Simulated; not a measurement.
# Iron, omega (AlB2-type) under LDA: ground state and equation of state, part 3 of 3

Aim: take iron in the omega (AlB2-type) structure, relax it, solve it on a dense k-mesh, then scale the cell to 7 volumes from 88 to 112 % of the relaxed one and try a fit of the equation of state. The start is ferromagnetic. The k-meshes are 9×9×13 for the relaxation; 13×13×17 for the dense run; 11×11×15 for the volumes.

DFT, LDA (PW92), plane waves (420 eV) with PAW, scalar-relativistic. The steps go on from the part before.

**10. At 112 % of the relaxed volume**

input.yaml reads:

```yaml
crystal:
  lattice:
    - [3.9231812278, 0.0, 0.0]
    - [-1.9615906139, 3.397574607, 0.0]
    - [0.0, 0.0, 2.4665187318]
  atoms:
    - { symbol: Fe, position: [0.0, 0.0, 0.0], spin: -0.294 }
    - { symbol: Fe, position: [0.3333333333, 0.6666666667, 0.5], spin: 0.534 }
    - { symbol: Fe, position: [0.6666666667, 0.3333333333, 0.5], spin: 0.534 }
hamiltonian:
  xc: lda
  pseudopotentials:
    kind: paw
    paw:
      Fe: "pseudopotentials/Fe.paw"
basis:
  ecutwfc: 420
  fft_grid_basis: typed
kpoints:
  mp_grid: { grid: [11, 11, 15], shift: [0, 0, 0] }
magnetization:
  spin_polarized: true
scf:
  occupations: { method: fermi_dirac, width: 0.05 }
  lower_state_search: "off"
output:
  stress: true
  write_density: true
  write_potential: true
  elf: true
  volumetric_format: npy
```

Command:

```sh
$ dft run input.yaml --threads 2 --pin off --max-ram 5120MiB --backend cpu --events-out ev --progress --plain --runs-dir out
```

The program printed:

```text
Warning: <dir> the record states the generating functional pbe (its physics header spells it `PBE`), which answers neither for hamiltonian.xc's functional nor for the lda family's — results may be inconsistent (PPs are generated against a specific XC)
Warning: RAYON_NUM_THREADS=2 ignored (pool sized by the plan → 2); use --threads N
Engine: dft, aarch64-unknown-linux-gnu
Pseudopotentials: kind: paw
Pseudopotential: Fe, paw, valence charge 16, recommended cutoff 420 eV (normal), <dir>
Functional definition: SPW92
  exchange = slater_x
  correlation = pw_c
Crystal: 3 atoms, lattice volume = 32.877 Å³
Basis set: ecut = 420 eV, 633 PW (Γ)
Bands: 30, of which v1, the nominal top of the filled ones, is band 24 counted from 1 (23 counted from 0)
Symmetry: 24 space group operations
Space group: P6/mmm (ITA 191), of the structure as read, at distance tolerance 3.2e-5 Å
Magnetic group: BNS 191.233 (UNI 1463), of the structure as read, at distance tolerance 3.2e-5 Å
k-points: 128 of 1815
Non-local potential: Fe, projectors of the file, l = 0: 3, l = 1: 2, l = 2: 3, l = 3: 1
PAW form: soft (Blöchl's): semilocal exchange-correlation on the pseudo side does not see the compensation charge
PAW frozen core: Fe, regenerated for the run's functional, and the local potential with it (the file was generated under x = pbe(κ = 0.804, μ = 0.2195149727645171), c = pbe(β = 0.06672455060314922))
PAW one-centre angular grid: Fe, 590 points (default); XC on 64 Gauss nodes
Initial density: superposition of atomic densities (chi_scale 0.1, normalization cell)
Starting moments: Σ|m| = 1.362 μB on 3 of 3 sites
Initial wavefunctions: pseudopotential atomic-orbital guess
Functional: x = slater, c = lda
SCF iter   1: F=—  HF=-13260.162842 eV  |F-HF|=—  |Δ(HF+E_count)|=         —  Δρ=6.76e-2 (↑6.76e-2 ↓6.76e-2)  dr2=3.91e0  dr2_m=1.95e-2  M=0.676 μB ∫|m|=1.231 μB  β_m=0.30  ethr=3.10e-3  ⟨swp⟩=4.3  Hψ=25167  notcnv=0
preconditioner: auto → none  [metal: Δε(μ)=0.001 eV  Ē_g=4.348 eV  σ=0.050 eV  W_gap=0.01  n_scr=8 (ndim 8)  ℏωp=31.7 eV  f_vac=0.000  D(μ)=4.78/eV (n_scr^D=70)  sad-step TF]
SCF iter   2: F=—  HF=-13259.820668 eV  |F-HF|=—  |Δ(HF+E_count)|=   3.42e-1  Δρ=8.09e-2 (↑8.09e-2 ↓7.43e-2)  dr2=7.93e0  dr2_m=1.39e-2  M=0.691 μB ∫|m|=1.157 μB  β_m=0.30  ethr=3.10e-3  ⟨swp⟩=2.3  Hψ=13706  notcnv=0
SCF iter   3: F=—  HF=-13262.998872 eV  |F-HF|=—  |Δ(HF+E_count)|=    3.18e0  Δρ=2.76e-1 (↑2.69e-1 ↓2.76e-1)  dr2=1.13e2  dr2_m=2.18e-2  M=0.622 μB ∫|m|=1.127 μB  β_m=0.30  ethr=3.10e-3  ⟨swp⟩=4.1  Hψ=15922  notcnv=0  defer=3
SCF iter   4: F=—  HF=-13259.429481 eV  |F-HF|=—  |Δ(HF+E_count)|=    3.57e0  Δρ=1.48e-2 (↑1.32e-2 ↓1.48e-2)  dr2=1.12e-1  dr2_m=1.95e-2  M=0.709 μB ∫|m|=1.271 μB  β_m=1.00  ethr=3.10e-3  ⟨swp⟩=2.9  Hψ=13761  notcnv=0  defer=5
SCF iter   5: F=—  HF=-13259.374161 eV  |F-HF|=—  |Δ(HF+E_count)|=   5.53e-2  Δρ=6.49e-3 (↑4.65e-3 ↓6.49e-3)  dr2=6.30e-3  dr2_m=6.88e-3  M=0.763 μB ∫|m|=1.378 μB  β_m=1.00  ethr=2.34e-4  ⟨swp⟩=2.1  Hψ=12730  notcnv=0  defer=2
SCF iter   6: F=—  HF=-13259.376332 eV  |F-HF|=—  |Δ(HF+E_count)|=   2.17e-3  Δρ=5.14e-3 (↑2.86e-3 ↓5.14e-3)  dr2=5.69e-3  dr2_m=3.89e-3  M=0.803 μB ∫|m|=1.460 μB  β_m=1.00  ethr=1.31e-5  ⟨swp⟩=2.0  Hψ=13860  notcnv=0  defer=2
SCF iter   7: F=—  HF=-13259.381521 eV  |F-HF|=—  |Δ(HF+E_count)|=   5.19e-3  Δρ=4.69e-3 (↑2.66e-3 ↓4.69e-3)  dr2=3.81e-3  dr2_m=3.55e-3  M=0.839 μB ∫|m|=1.539 μB  β_m=1.00  ethr=1.19e-5  ⟨swp⟩=2.0  Hψ=8346  notcnv=0  defer=2
SCF iter   8: F=—  HF=-13259.385440 eV  |F-HF|=—  |Δ(HF+E_count)|=   3.92e-3  Δρ=3.99e-3 (↑3.02e-3 ↓3.99e-3)  dr2=8.64e-4  dr2_m=3.59e-3  M=0.874 μB ∫|m|=1.619 μB  β_m=1.00  ethr=7.94e-6  ⟨swp⟩=1.4  Hψ=7803  notcnv=0  defer=2
SCF iter   9: F=—  HF=-13259.388647 eV  |F-HF|=—  |Δ(HF+E_count)|=   3.21e-3  Δρ=3.51e-3 (↑3.49e-3 ↓3.51e-3)  dr2=7.52e-6  dr2_m=3.69e-3  M=0.909 μB ∫|m|=1.699 μB  β_m=1.00  ethr=1.80e-6  ⟨swp⟩=2.1  Hψ=10040  notcnv=0  defer=2
SCF iter  10: F=—  HF=-13259.391732 eV  |F-HF|=—  |Δ(HF+E_count)|=   3.08e-3  Δρ=3.86e-3 (↑3.86e-3 ↓3.19e-3)  dr2=2.05e-4  dr2_m=3.74e-3  M=0.942 μB ∫|m|=1.781 μB  β_m=1.00  ethr=1.57e-8  ⟨swp⟩=3.0  Hψ=17177  notcnv=0  defer=2
SCF iter  11: F=—  HF=-13259.394832 eV  |F-HF|=—  |Δ(HF+E_count)|=   3.10e-3  Δρ=3.96e-3 (↑3.96e-3 ↓3.12e-3)  dr2=2.74e-4  dr2_m=3.77e-3  M=0.975 μB ∫|m|=1.863 μB  β_m=1.00  ethr=1.57e-8  ⟨swp⟩=3.0  Hψ=16865  notcnv=0  defer=2
SCF iter  12: F=—  HF=-13259.398002 eV  |F-HF|=—  |Δ(HF+E_count)|=   3.17e-3  Δρ=4.60e-3 (↑4.60e-3 ↓2.67e-3)  dr2=1.23e-3  dr2_m=3.95e-3  M=1.009 μB ∫|m|=1.946 μB  β_m=1.00  ethr=1.57e-8  ⟨swp⟩=3.0  Hψ=16943  notcnv=0  defer=2
SCF iter  13: F=—  HF=-13259.401072 eV  |F-HF|=—  |Δ(HF+E_count)|=   3.07e-3  Δρ=4.55e-3 (↑4.55e-3 ↓2.66e-3)  dr2=1.17e-3  dr2_m=3.88e-3  M=1.040 μB ∫|m|=2.029 μB  β_m=1.00  ethr=1.57e-8  ⟨swp⟩=2.9  Hψ=16852  notcnv=0  defer=2
SCF iter  14: F=—  HF=-13259.404113 eV  |F-HF|=—  |Δ(HF+E_count)|=   3.04e-3  Δρ=3.48e-3 (↑3.40e-3 ↓3.48e-3)  dr2=4.01e-6  dr2_m=3.56e-3  M=1.068 μB ∫|m|=2.109 μB  β_m=1.00  ethr=1.57e-8  ⟨swp⟩=2.9  Hψ=16385  notcnv=0  defer=1
SCF iter  15: F=—  HF=-13259.407323 eV  |F-HF|=—  |Δ(HF+E_count)|=   3.21e-3  Δρ=4.18e-3 (↑4.18e-3 ↓2.94e-3)  dr2=5.04e-4  dr2_m=3.80e-3  M=1.098 μB ∫|m|=2.191 μB  β_m=1.00  ethr=8.35e-9  ⟨swp⟩=2.9  Hψ=17284  notcnv=0  defer=1
SCF iter  16: F=—  HF=-13259.410408 eV  |F-HF|=—  |Δ(HF+E_count)|=   3.09e-3  Δρ=4.22e-3 (↑4.22e-3 ↓2.81e-3)  dr2=6.54e-4  dr2_m=3.71e-3  M=1.126 μB ∫|m|=2.272 μB  β_m=0.30  ethr=8.35e-9  ⟨swp⟩=2.9  Hψ=17295  notcnv=0  defer=1
Mixer restart at iter 16: flushing history
spin-set hold released at iteration 16 (site moments' squared step at or under half its running peak, from the soft ceiling on): the magnetisation degrees of freedom join the quasi-Newton model from the next iteration; the mixer history was flushed
SCF iter  17: F=—  HF=-13259.417180 eV  |F-HF|=—  |Δ(HF+E_count)|=   6.77e-3  Δρ=9.66e-3 (↑1.79e-3 ↓9.66e-3)  dr2=3.86e-2  dr2_m=6.68e-3  M=1.142 μB ∫|m|=2.324 μB  β_m=0.65  ethr=8.35e-9  ⟨swp⟩=3.8  Hψ=22293  notcnv=0
SCF iter  18: F=—  HF=-13259.802358 eV  |F-HF|=—  |Δ(HF+E_count)|=   3.85e-1  Δρ=9.28e-2 (↑9.28e-2 ↓8.33e-2)  dr2=1.14e1  dr2_m=1.57e-2  M=1.184 μB ∫|m|=2.418 μB  β_m=0.04  ethr=8.35e-9  ⟨swp⟩=5.2  Hψ=30574  notcnv=0  recentre
SCF iter  19: F=—  HF=-13259.419147 eV  |F-HF|=—  |Δ(HF+E_count)|=   3.83e-1  Δρ=6.37e-3 (↑6.37e-3 ↓5.58e-3)  dr2=2.06e-4  dr2_m=1.08e-2  M=1.164 μB ∫|m|=2.384 μB  β_m=0.43  ethr=8.35e-9  ⟨swp⟩=4.8  Hψ=29953  notcnv=0
SCF iter  20: F=—  HF=-13259.425550 eV  |F-HF|=—  |Δ(HF+E_count)|=   6.40e-3  Δρ=1.25e-2 (↑1.25e-2 ↓7.07e-3)  dr2=1.25e-2  dr2_m=2.81e-2  M=1.197 μB ∫|m|=2.486 μB  β_m=0.13  ethr=8.35e-9  ⟨swp⟩=3.4  Hψ=21483  notcnv=0
SCF iter  21: F=—  HF=-13259.428098 eV  |F-HF|=—  |Δ(HF+E_count)|=   2.55e-3  Δρ=1.14e-2 (↑1.14e-2 ↓7.94e-3)  dr2=7.35e-3  dr2_m=2.76e-2  M=1.222 μB ∫|m|=2.558 μB  β_m=0.72  ethr=8.35e-9  ⟨swp⟩=3.1  Hψ=18765  notcnv=0
SCF iter  22: F=—  HF=-13259.434009 eV  |F-HF|=—  |Δ(HF+E_count)|=   5.91e-3  Δρ=1.02e-2 (↑1.02e-2 ↓6.95e-3)  dr2=5.07e-3  dr2_m=2.11e-2  M=1.262 μB ∫|m|=2.704 μB  β_m=0.06  ethr=8.35e-9  ⟨swp⟩=3.3  Hψ=20628  notcnv=0
SCF iter  23: F=—  HF=-13259.439249 eV  |F-HF|=—  |Δ(HF+E_count)|=   5.24e-3  Δρ=1.15e-2 (↑1.15e-2 ↓4.90e-3)  dr2=1.99e-2  dr2_m=1.73e-2  M=1.288 μB ∫|m|=2.814 μB  β_m=0.44  ethr=8.35e-9  ⟨swp⟩=3.2  Hψ=19252  notcnv=0
SCF iter  24: F=—  HF=-13259.448032 eV  |F-HF|=—  |Δ(HF+E_count)|=   8.78e-3  Δρ=8.85e-3 (↑8.85e-3 ↓2.82e-3)  dr2=1.09e-2  dr2_m=9.76e-3  M=1.349 μB ∫|m|=3.138 μB  β_m=0.24  ethr=8.35e-9  ⟨swp⟩=4.0  Hψ=24362  notcnv=0
SCF iter  25: F=—  HF=-13259.455279 eV  |F-HF|=—  |Δ(HF+E_count)|=   7.25e-3  Δρ=4.68e-3 (↑4.68e-3 ↓1.26e-3)  dr2=5.37e-3  dr2_m=2.16e-3  M=1.402 μB ∫|m|=3.524 μB  β_m=0.58  ethr=8.35e-9  ⟨swp⟩=4.7  Hψ=25025  notcnv=0
SCF iter  26: F=—  HF=-13259.456418 eV  |F-HF|=—  |Δ(HF+E_count)|=   1.14e-3  Δρ=2.58e-3 (↑1.52e-3 ↓2.58e-3)  dr2=4.60e-4  dr2_m=1.23e-3  M=1.427 μB ∫|m|=3.760 μB  β_m=0.79  ethr=8.35e-9  ⟨swp⟩=3.8  Hψ=22780  notcnv=0  defer=2
SCF iter  27: F=—  HF=-13259.455041 eV  |F-HF|=—  |Δ(HF+E_count)|=   1.38e-3  Δρ=4.25e-3 (↑4.25e-3 ↓1.67e-3)  dr2=2.09e-3  dr2_m=2.52e-3  M=1.356 μB ∫|m|=3.475 μB  β_m=0.66  ethr=8.35e-9  ⟨swp⟩=4.1  Hψ=23664  notcnv=0  defer=2  recentre
SCF iter  28: F=—  HF=-13259.456794 eV  |F-HF|=—  |Δ(HF+E_count)|=   1.75e-3  Δρ=4.53e-4 (↑1.69e-4 ↓4.53e-4)  dr2=3.56e-5  dr2_m=2.81e-5  M=1.379 μB ∫|m|=3.736 μB  β_m=0.77  ethr=8.35e-9  ⟨swp⟩=3.9  Hψ=22486  notcnv=0  defer=2
SCF iter  29: F=—  HF=-13259.456825 eV  |F-HF|=—  |Δ(HF+E_count)|=   3.07e-5  Δρ=6.67e-4 (↑4.32e-4 ↓6.67e-4)  dr2=4.17e-4  dr2_m=9.84e-6  M=1.375 μB ∫|m|=3.700 μB  β_m=0.54  ethr=8.35e-9  ⟨swp⟩=2.9  Hψ=16009  notcnv=0  defer=2  recentre
SCF iter  30: F=—  HF=-13259.456810 eV  |F-HF|=—  |Δ(HF+E_count)|=   1.45e-5  Δρ=1.89e-4 (↑1.89e-4 ↓1.28e-4)  dr2=8.32e-7  dr2_m=7.56e-6  M=1.376 μB ∫|m|=3.702 μB  β_m=0.77  ethr=8.35e-9  ⟨swp⟩=2.1  Hψ=12600  notcnv=0  defer=2
SCF iter  31: F=—  HF=-13259.456815 eV  |F-HF|=—  |Δ(HF+E_count)|=   4.51e-6  Δρ=3.00e-5 (↑3.00e-5 ↓2.85e-5)  dr2=3.85e-7  dr2_m=9.37e-8  M=1.376 μB ∫|m|=3.713 μB  β_m=0.72  ethr=1.73e-9  ⟨swp⟩=2.8  Hψ=14549  notcnv=0  defer=2
SCF iter  32: F=—  HF=-13259.456815 eV  |F-HF|=—  |Δ(HF+E_count)|=   3.07e-8  Δρ=1.87e-5 (↑1.20e-5 ↓1.87e-5)  dr2=2.05e-7  dr2_m=1.72e-8  M=1.376 μB ∫|m|=3.713 μB  β_m=0.64  ethr=8.03e-10  ⟨swp⟩=2.0  Hψ=9594  notcnv=0  defer=2
SCF iter  33: F=-13259.456815 eV  HF=-13259.456815 eV  |F-HF|=2.22e-8  |Δ(HF+E_count)|=   5.51e-9  Δρ=5.23e-6 (↑4.54e-6 ↓5.23e-6)  dr2=2.46e-8  dr2_m=1.39e-9  M=1.376 μB ∫|m|=3.713 μB  ethr=2.08e-10  ⟨swp⟩=5.8  Hψ=46093  notcnv=0
SCF 1 converged in 33 iterations: F = -13259.456815 eV  dr2 = 2.46e-8
SCF converged after 33 iterations
Magnetization: 1.3755 μB (24.6878 up, 23.3122 down)
Absolute magnetization: 3.7128 μB (∫|ρ↑−ρ↓|, with the PAW one-centre terms)
Spin contamination: 0.6690 ħ² per cell (⟨S²⟩ above its minimum at these occupations)
Per-site moments (μB) at R_I (Å): [(-1.1245427684934188, 1.0174389768675), (1.2089468153252068, 0.934333016914691), (1.208946815325207, 0.934333016914691)]
Free energy (F): -13259.456815 eV
Harris-Foulkes:  -13259.456815 eV  (|F-HF|=2.22e-8)
Internal energy: -13259.426087 eV  (E = F + TS)
E sigma→0 (E₀):  -13259.441451 eV
Entropy (-TS):   -0.030728 eV (-10.243 meV/atom)
Fermi energy:    19.060726 eV
--- Per-component energies (eV) ---
  E_band       = -612.198378
  E_kinetic    = 1059.357569
  E_local      = -6092.161840  (includes V_loc(G=0)·N_el)
  E_nonlocal   = 658.746651
  E_hartree    = 2554.138573
  E_xc         = -353.625073
  E_vxc        = -457.683339  (∫ρ·V_xc dr)
  E_paw        = -3911.866025  (= ΣΔE_a)
  E_vpaw       = -888.742181  (= ΣTr[D̂ρ^β])
  E_aug_tail   = 0.002306  (compensation charges beyond the density's cutoff)
  E_ewald      = -7175.222855
  E_core_change = 1.204607  (= ΣΔE_core)
  E_smearing   = -0.030728  (= −TS)
  E_closure    = 0.000000  (closes the sum)
  Σ components = -13259.456815   (vs F -13259.456815, Δ=0.00e0)
--- Stress (GPa, compression-positive) ---
      -20.679933       0.000000       0.000000
        0.000000     -20.679933       0.000000
        0.000000       0.000000     -27.409118
  P = ⅓ Tr σ = -22.9230 GPa (-229.230 kbar)
--- Band table (eV; the first three rows and the last of 256) ---
  k-point 0 ↑: bands = ["-68.0233", "-67.8823", "-66.6470", "-34.5925", "-34.5925", "-34.3208", "-34.2270", "-34.1863", "-34.1863", "-33.0790", "-33.0790", "-32.9992", "10.3095", "14.7859", "16.1065", "16.1065", "16.3037", "16.3037", "16.4885", "17.5144", "17.5928", "17.5928", "17.8838", "17.8838", "18.2204", "18.2204", "19.9357", "19.9357", "26.4580", "26.4580"]
  k-point 1 ↑: bands = ["-68.0218", "-67.8809", "-66.6455", "-34.5911", "-34.5911", "-34.3334", "-34.2386", "-34.1847", "-34.1847", "-33.0783", "-33.0783", "-33.0121", "10.4318", "14.8578", "16.0731", "16.0731", "16.2176", "16.2176", "16.6102", "17.3879", "17.3879", "17.5997", "18.1610", "18.1610", "18.1786", "18.1786", "19.9176", "19.9176", "26.5914", "26.5914"]
  k-point 2 ↑: bands = ["-68.0173", "-67.8770", "-66.6414", "-34.5870", "-34.5870", "-34.3691", "-34.2712", "-34.1799", "-34.1799", "-33.0763", "-33.0763", "-33.0487", "10.7913", "15.0576", "15.9670", "15.9670", "15.9792", "15.9792", "16.9632", "17.2151", "17.2151", "17.8512", "18.0595", "18.0595", "18.5472", "18.5472", "19.8749", "19.8749", "26.9762", "26.9762"]
  k-point 127 ↓: bands = ["-67.8455", "-66.5494", "-66.5347", "-34.4509", "-34.2896", "-34.2866", "-33.3635", "-33.1404", "-33.0832", "-33.0387", "-33.0289", "-32.8426", "14.7615", "15.2388", "15.5398", "16.1775", "16.3475", "16.6174", "17.2517", "17.2891", "17.5749", "17.9210", "19.3559", "19.4402", "20.3417", "20.5097", "20.6715", "21.3222", "23.1755", "24.1958"]
```

It took 26 s on 2 threads of Arm Neoverse V2, shared host; peak memory 0.43 GiB.

Density in a lattice plane of the grid's cell (edges 3.92 and 3.92 Å, at 0.500 of the third edge), which holds Fe. It is the smooth density of the valence electrons, not physical close to the nuclei.

Values in e/Å³, 12 rows by 12 columns:
```
 0.35  0.31  0.29  0.34  0.55  0.90  0.87  0.52  0.33  0.29  0.31  0.35
 0.30  0.29  0.36  0.86  3.33  5.07  2.82  0.78  0.35  0.29  0.30  0.31
 0.29  0.34  0.86  4.89 16.11 16.11  4.89  0.86  0.34  0.29  0.29  0.29
 0.34  0.55  3.33 16.11 29.79 16.36  2.82  0.57  0.34  0.34  0.35  0.33
 0.44  0.90  5.07 16.11 16.36  5.69  0.87  0.48  0.57  0.86  0.78  0.52
 0.53  0.87  2.82  4.89  2.82  0.87  0.53  0.87  2.82  4.89  2.82  0.87
 0.44  0.52  0.78  0.86  0.57  0.48  0.87  5.69 16.36 16.11  5.07  0.90
 0.34  0.33  0.35  0.34  0.34  0.57  2.82 16.36 29.79 16.11  3.33  0.55
 0.29  0.29  0.29  0.29  0.34  0.86  4.89 16.11 16.11  4.89  0.86  0.34
 0.30  0.31  0.30  0.29  0.35  0.78  2.82  5.07  3.33  0.86  0.36  0.29
 0.35  0.35  0.31  0.29  0.33  0.52  0.87  0.90  0.55  0.34  0.29  0.31
 0.39  0.35  0.30  0.29  0.34  0.44  0.53  0.44  0.34  0.29  0.30  0.35
```
Columns run along the first of these edges and rows up along the second, over one cell in 12 and 12 even steps from the bottom left corner. Atoms in the plane (fractional): Fe at (0.33, 0.67), Fe at (0.67, 0.33).

Spin density (up less down) in a lattice plane of the grid's cell (edges 3.92 and 3.92 Å, at 0.500 of the third edge), which holds Fe.

Ten even steps from '0' (-0.01 e/Å³) to '9' (2.78 e/Å³):
```
000000000000000000000000
000000000000000000000000
000000000000000000000000
000000001111000000000000
000000024542000000000000
000001269852000000000000
000002599731000000000000
000012565310000000000000
000001221100000000000000
000000000000000000000000
000000000000000112210000
000000000000001356521000
000000000000013799520000
000000000000025896210000
000000000000024542000000
000000000000011110000000
000000000000000000000000
000000000000000000000000
000000000000000000000000
000000000000000000000000
```
Columns run along the first of these edges and rows up along the second, over one cell in 24 and 20 even steps from the bottom left corner. Atoms in the plane (fractional): Fe at (0.33, 0.67), Fe at (0.67, 0.33).

**11. The equation of state**

The cell was scaled evenly, with its shape and the fractional positions fixed.

| V (Å³/atom) | E − lowest (meV/atom) | P from the stress (GPa) | largest moment (μB) |
| --- | --- | --- | --- |
| 8.611 | 169.4 | 53.86 | 0.00 |
| 9.002 | 67.1 | 31.05 | 0.00 |
| 9.393 | 14.8 | 12.82 | 0.00 |
| 9.785 | 0.0 | -0.52 | 0.50 |
| 10.176 | 14.0 | -10.29 | 0.78 |
| 10.568 | 47.2 | -17.17 | 1.05 |
| 10.959 | 96.1 | -22.92 | 1.21 |

No single fit is made: the magnetic state changes along the curve.

**12. What came out**

The summary covers parts 1 to 3.

| quantity | value |
| --- | --- |
| space group (spins left aside) | P6/mmm (No. 191) |
| conventional cell | a = 3.778 Å, c = 2.375 Å (c/a = 0.629) |
| volume | 9.785 Å³/atom |
| shortest distance | 2.181 Å |
| gap on the mesh | none (levels filled in part) |
| magnetic state | ferrimagnetic, up to 0.53 μB per atom |
| relative to bcc, ferromagnetic | +31 meV/atom |

The relaxation shrank the cell by 16.9 % in volume. Against the reference form of iron (bcc, ferromagnetic, computed apart with the same settings) it stands 31 meV/atom higher. It ends ferrimagnetic, with up to 0.53 μB per atom. That is not the order it started in. No gap shows: it is a metal or semimetal at this level. The symmetry was held, so the structure may be unstable against distortions that break it.
